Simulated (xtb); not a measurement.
# doublet [CH10BNSi2]+ at 3 levels

Aim: a comparison of 3 runs (GFN2-xTB, GFN0-xTB, GFN1-xTB) of doublet [CH10BNSi2]+. 

The results are computed with xtb 6.7.1.

15 further runs of the same task are left out: 15 set aside as unsound or not needed.

## 1. Starting point

[CH10BNSi2]+: 15 atoms, total charge +1, spin state doublet. SMILES of the parent species: `BCN([SiH3])[SiH3]`. The coordinates come from a GFN2-xTB relaxation. This is one conformer, not always the lowest. That shape belongs to the parent species and isn't relaxed for this state.

Bond lengths: B1–C2 1.564 Å, C2–N3 1.462 Å, N3–Si4 1.731 Å, N3–Si5 1.731 Å, B1–H6 1.167 Å, B1–H7 1.169 Å, C2–H8 1.098 Å, C2–H9 1.098 Å, Si4–H10 1.469 Å, Si4–H11 1.458 Å, Si4–H12 1.470 Å, Si5–H13 1.470 Å, Si5–H14 1.458 Å, Si5–H15 1.470 Å. Some angles: B1–C2–N3 117.3°, C2–N3–Si4 115.7°, C2–N3–Si5 115.7°, Si4–N3–Si5 126.2°, B1–C2–H8 109.0°, B1–C2–H9 108.9°, N3–C2–H8 108.3°, N3–C2–H9 108.3°, C2–B1–H6 121.1°, C2–B1–H7 118.5°.

## 2. Energy and gradient at GFN2-xTB (run 1)

start.xyz

```xyz
15
start
B     -1.038840     1.279170     1.288750
C     -0.995860     0.652170    -0.143830
N      0.106800    -0.260330    -0.442410
Si    -0.097100    -1.889070     0.107330
Si     1.603840     0.490450    -0.881120
H     -0.223100     1.022910     2.083690
H     -1.910230     2.013340     1.551510
H     -0.987040     1.460120    -0.887830
H     -1.940770     0.124180    -0.329830
H     -1.416210    -2.323970    -0.371620
H      0.983540    -2.668610    -0.484740
H     -0.077520    -2.003820     1.572990
H      2.222490     1.223650     0.232260
H      2.483660    -0.573260    -1.349750
H      1.286350     1.453050    -1.945390
```

The run is started by

```
$ xtb start.xyz --grad -c 1 --uhf 1 --parallel 1 > run.log
```

What it wrote:

```text
* xtb version 6.7.1
[...]
          :  # basis functions                  42          :
[...]
          :  # electrons                        29          :
[...]
          :  Hamiltonian                  GFN2-xTB          :
[...]
          :  net charge                          1          :
          :  unpaired electrons                  1          :
[...]
   *** convergence criteria satisfied after 14 iterations ***
[...]
         ::                     SUMMARY                     ::
         :::::::::::::::::::::::::::::::::::::::::::::::::::::
         :: total energy             -14.419981339025 Eh    ::
         :: gradient norm              0.074559411002 Eh/a0 ::
         :: HOMO-LUMO gap              3.431495932520 eV    ::
         ::.................................................::
         :: SCC energy               -14.583294695708 Eh    ::
         :: -> isotropic ES            0.124611136998 Eh    ::
         :: -> anisotropic ES         -0.002299726282 Eh    ::
         :: -> anisotropic XC          0.002885314194 Eh    ::
         :: -> dispersion             -0.009187063642 Eh    ::
         :: repulsion energy           0.163313356683 Eh    ::
         :: add. restraining           0.000000000000 Eh    ::
         :: total charge               1.000000000000 e     ::
         :::::::::::::::::::::::::::::::::::::::::::::::::::::
[...]
        15        1.0000           -0.5704277             -15.5221 (HOMO)
        16                         -0.4443225             -12.0906 (LUMO)
[...]
     #   Z          covCN         q      C6AA      α(0)
     1   5 B        2.780     0.250    17.600     7.014
     2   6 C        3.791    -0.073    21.901     6.665
     3   7 N        2.547    -0.277    27.175     7.742
     4  14 Si       3.754     0.517    96.538    18.805
     5  14 Si       3.754     0.517    96.538    18.805
     6   1 H        0.940    -0.032     3.683     3.000
     7   1 H        0.939    -0.005     3.139     2.770
     8   1 H        0.923     0.112     1.683     2.029
     9   1 H        0.923     0.112     1.682     2.028
    10   1 H        0.917    -0.027     3.571     2.956
    11   1 H        0.920    -0.037     3.783     3.042
    12   1 H        0.916     0.003     3.006     2.712
    13   1 H        0.917     0.003     3.010     2.714
    14   1 H        0.920    -0.037     3.785     3.043
[...]
          | TOTAL ENERGY              -14.419981339025 Eh   |
          | GRADIENT NORM               0.074559411002 Eh/α |
          | HOMO-LUMO GAP               3.431495932520 eV   |
           -------------------------------------------------
[...]
```

Standard error:

```text
normal termination of xtb
```

Wall time 0.038 s (1 thread of Intel Xeon Platinum 8375C at 2.90GHz (Ice Lake), shared host).

## 3. Energy and gradient at GFN0-xTB (run 2)

mol.coord

```
$coord
     -1.963123087306      2.417280966838      2.435384543111  b
     -1.881902658470      1.232422686697     -0.271799308505  c
      0.201822750110     -0.491952402024     -0.836033734796  n
     -0.183492406701     -3.569824930247      0.202824304956  si
      3.030818347720      0.926816177823     -1.665075482930  si
     -0.421597898404      1.933019750141      3.937603428621  h
     -3.609811535044      3.804661195754      2.931928979618  h
     -1.865235274051      2.759226909089     -1.677755545226  h
     -3.667523770890      0.234666190156     -0.623288367685  h
     -2.676249034956     -4.391666821847     -0.702260022433  h
      1.858621232614     -5.042942033438     -0.916025841651  h
     -0.146491569181     -3.786671003048      2.972520296775  h
      4.199897414720      2.312363372398      0.438907789706  h
      4.693437186688     -1.083304398203     -2.550657836714  h
      2.430849200412      2.745866545387     -3.676254305586  h
$end
```

The run is started by

```
$ xtb mol.coord -c 1 --uhf 1 --json --gfn0 --grad > mol.out
```

What it wrote:

```text
* xtb version 6.7.1
[...]
          :  # basis functions                  52          :
[...]
          :  # electrons                        29          :
[...]
 Zeroth order Hamiltonian       ...        0 min,  0.001 sec ( 11.584%)
[...]
         ::                     SUMMARY                     ::
         :::::::::::::::::::::::::::::::::::::::::::::::::::::
         :: total energy             -13.940342856901 Eh    ::
         :: gradient norm              0.095826964091 Eh/a0 ::
         :: HOMO-LUMO gap              4.556920974743 eV    ::
         ::.................................................::
         :: H0 energy                -15.292968425072 Eh    ::
         :: repulsion energy           0.184425877399 Eh    ::
         :: electrostat energy         1.197423722659 Eh    ::
         :: -> Gsolv                   0.000000000000 Eh    ::
         ::    -> Gsasa                0.000000000000 Eh    ::
         ::    -> Gshift               0.000000000000 Eh    ::
         :: dispersion energy         -0.004040854579 Eh    ::
         :: short-range corr.         -0.025183177309 Eh    ::
         :: add. restraining           0.000000000000 Eh    ::
         :: total charge               1.000000000000 e     ::
         :::::::::::::::::::::::::::::::::::::::::::::::::::::
[...]
        15        1.0000           -0.4216988             -11.4750 (HOMO)
        16                         -0.2542351              -6.9181 (LUMO)
[...]
     #   Z          covCN         q      C6AA      α(0)
     1   5 b        2.780    -0.147    41.240    10.470
     2   6 c        3.791     0.216    19.309     6.334
     3   7 n        2.547    -0.890    45.428    10.089
     4  14 si       3.754     0.630   132.865    21.292
     5  14 si       3.754     0.630   132.864    21.292
     6   1 h        0.940     0.167     1.279     1.768
     7   1 h        0.939     0.168     1.278     1.767
     8   1 h        0.923     0.106     1.730     2.057
     9   1 h        0.923     0.106     1.730     2.057
    10   1 h        0.917     0.009     2.902     2.665
    11   1 h        0.920     0.004     2.992     2.705
    12   1 h        0.916    -0.006     3.170     2.785
    13   1 h        0.917    -0.006     3.171     2.785
    14   1 h        0.920     0.004     2.995     2.706
[...]
          | TOTAL ENERGY              -13.940342856901 Eh   |
          | GRADIENT NORM               0.095826964091 Eh/α |
          | HOMO-LUMO GAP               4.556920974743 eV   |
           -------------------------------------------------
[...]
```

Standard error:

```text
normal termination of xtb
```

It took 0.038 s on 1 thread of Intel Xeon Platinum 8375C at 2.90GHz (Ice Lake), shared host.

## 4. Energy and forces at GFN1-xTB (run 3)

detailed.inp

```
$chrg 1
$spin 1
$end
```

start.xyz

```xyz
15

B     -1.03884     1.27917     1.28875
C     -0.99586     0.65217    -0.14383
N      0.10680    -0.26033    -0.44241
Si    -0.09710    -1.88907     0.10733
Si     1.60384     0.49045    -0.88112
H     -0.22310     1.02291     2.08369
H     -1.91023     2.01334     1.55151
H     -0.98704     1.46012    -0.88783
H     -1.94077     0.12418    -0.32983
H     -1.41621    -2.32397    -0.37162
H      0.98354    -2.66861    -0.48474
H     -0.07752    -2.00382     1.57299
H      2.22249     1.22365     0.23226
H      2.48366    -0.57326    -1.34975
H      1.28635     1.45305    -1.94539
```

The run is started by

```
$ xtb start.xyz --grad -I detailed.inp --gfn 1 --json | tee xtb.out
```

What it wrote:

```text
* xtb version 6.7.1
[...]
          :  # basis functions                  52          :
[...]
          :  # electrons                        29          :
[...]
          :  Hamiltonian                  GFN1-xTB          :
[...]
          :  net charge                          1          :
          :  unpaired electrons                  1          :
[...]
   *** convergence criteria satisfied after 12 iterations ***
[...]
         ::                     SUMMARY                     ::
         :::::::::::::::::::::::::::::::::::::::::::::::::::::
         :: total energy             -15.324282834116 Eh    ::
         :: gradient norm              0.064603008036 Eh/a0 ::
         :: HOMO-LUMO gap              3.878400080070 eV    ::
         ::.................................................::
         :: SCC energy               -15.483414620383 Eh    ::
         :: -> electrostatic           0.096005967875 Eh    ::
         :: repulsion energy           0.165370943596 Eh    ::
         :: dispersion energy         -0.006239157329 Eh    ::
         :: halogen bond corr.         0.000000000000 Eh    ::
         :: add. restraining           0.000000000000 Eh    ::
         :: total charge               1.000000000001 e     ::
         :::::::::::::::::::::::::::::::::::::::::::::::::::::
[...]
        15        1.0001           -0.6074522             -16.5296 (HOMO)
        16                         -0.4649236             -12.6512 (LUMO)
[...]
     #   Z sym  total        # sym  WBO       # sym  WBO       # sym  WBO
 ---------------------------------------------------------------------------
     1   5 B    3.040 --     6 H    0.958     7 H    0.951     2 C    0.919
     2   6 C    3.932 --     3 N    0.998     1 B    0.919     8 H    0.914
                             9 H    0.914
     3   7 N    3.355 --     4 Si   1.035     5 Si   1.034     2 C    0.998
     4  14 Si   3.967 --     3 N    1.035    11 H    0.914    10 H    0.889
                            12 H    0.851     5 Si   0.118
     5  14 Si   3.967 --     3 N    1.034    14 H    0.915    15 H    0.888
                            13 H    0.851     4 Si   0.118
     6   1 H    0.999 --     1 B    0.958
     7   1 H    1.001 --     1 B    0.951
     8   1 H    0.998 --     2 C    0.914
     9   1 H    0.998 --     2 C    0.914
    10   1 H    0.991 --     4 Si   0.889
[...]
          | TOTAL ENERGY              -15.324282834116 Eh   |
          | GRADIENT NORM               0.064603008036 Eh/α |
          | HOMO-LUMO GAP               3.878400080070 eV   |
           -------------------------------------------------
[...]
```

Standard error:

```text
normal termination of xtb
```

It took 0.042 s on 1 thread of Intel Xeon Platinum 8375C at 2.90GHz (Ice Lake), shared host.

## 5. The series

| run | level | energy (Eh) | HOMO energy (eV) | LUMO energy (eV) | dispersion energy (kJ/mol) | wall time |
| --- | --- | --- | --- | --- | --- | --- |
| 1 | GFN2-xTB | -14.419981 | -15.52 | -12.09 | -24.12 | 0.038 s |
| 2 | GFN0-xTB | -13.940343 | -11.47 | -6.92 | -10.61 | 0.038 s |
| 3 | GFN1-xTB | -15.324283 | -16.53 | -12.65 | -16.38 | 0.042 s |

## 6. Outcome

| quantity | value |
| --- | --- |
| run 3: total energy | -15.32428 Eh |
| run 3: HOMO energy (partly filled) | -16.53 eV |
| run 3: LUMO energy | -12.65 eV |
| run 3: dispersion energy | -16.38 kJ/mol |
| run 3: largest force on an atom | 1.879 eV/Å |

What this shows: Force-field and semi-empirical energies have zeros of their own, so their totals don't compare. All runs together took 0.12 s, the longest 0.042 s.
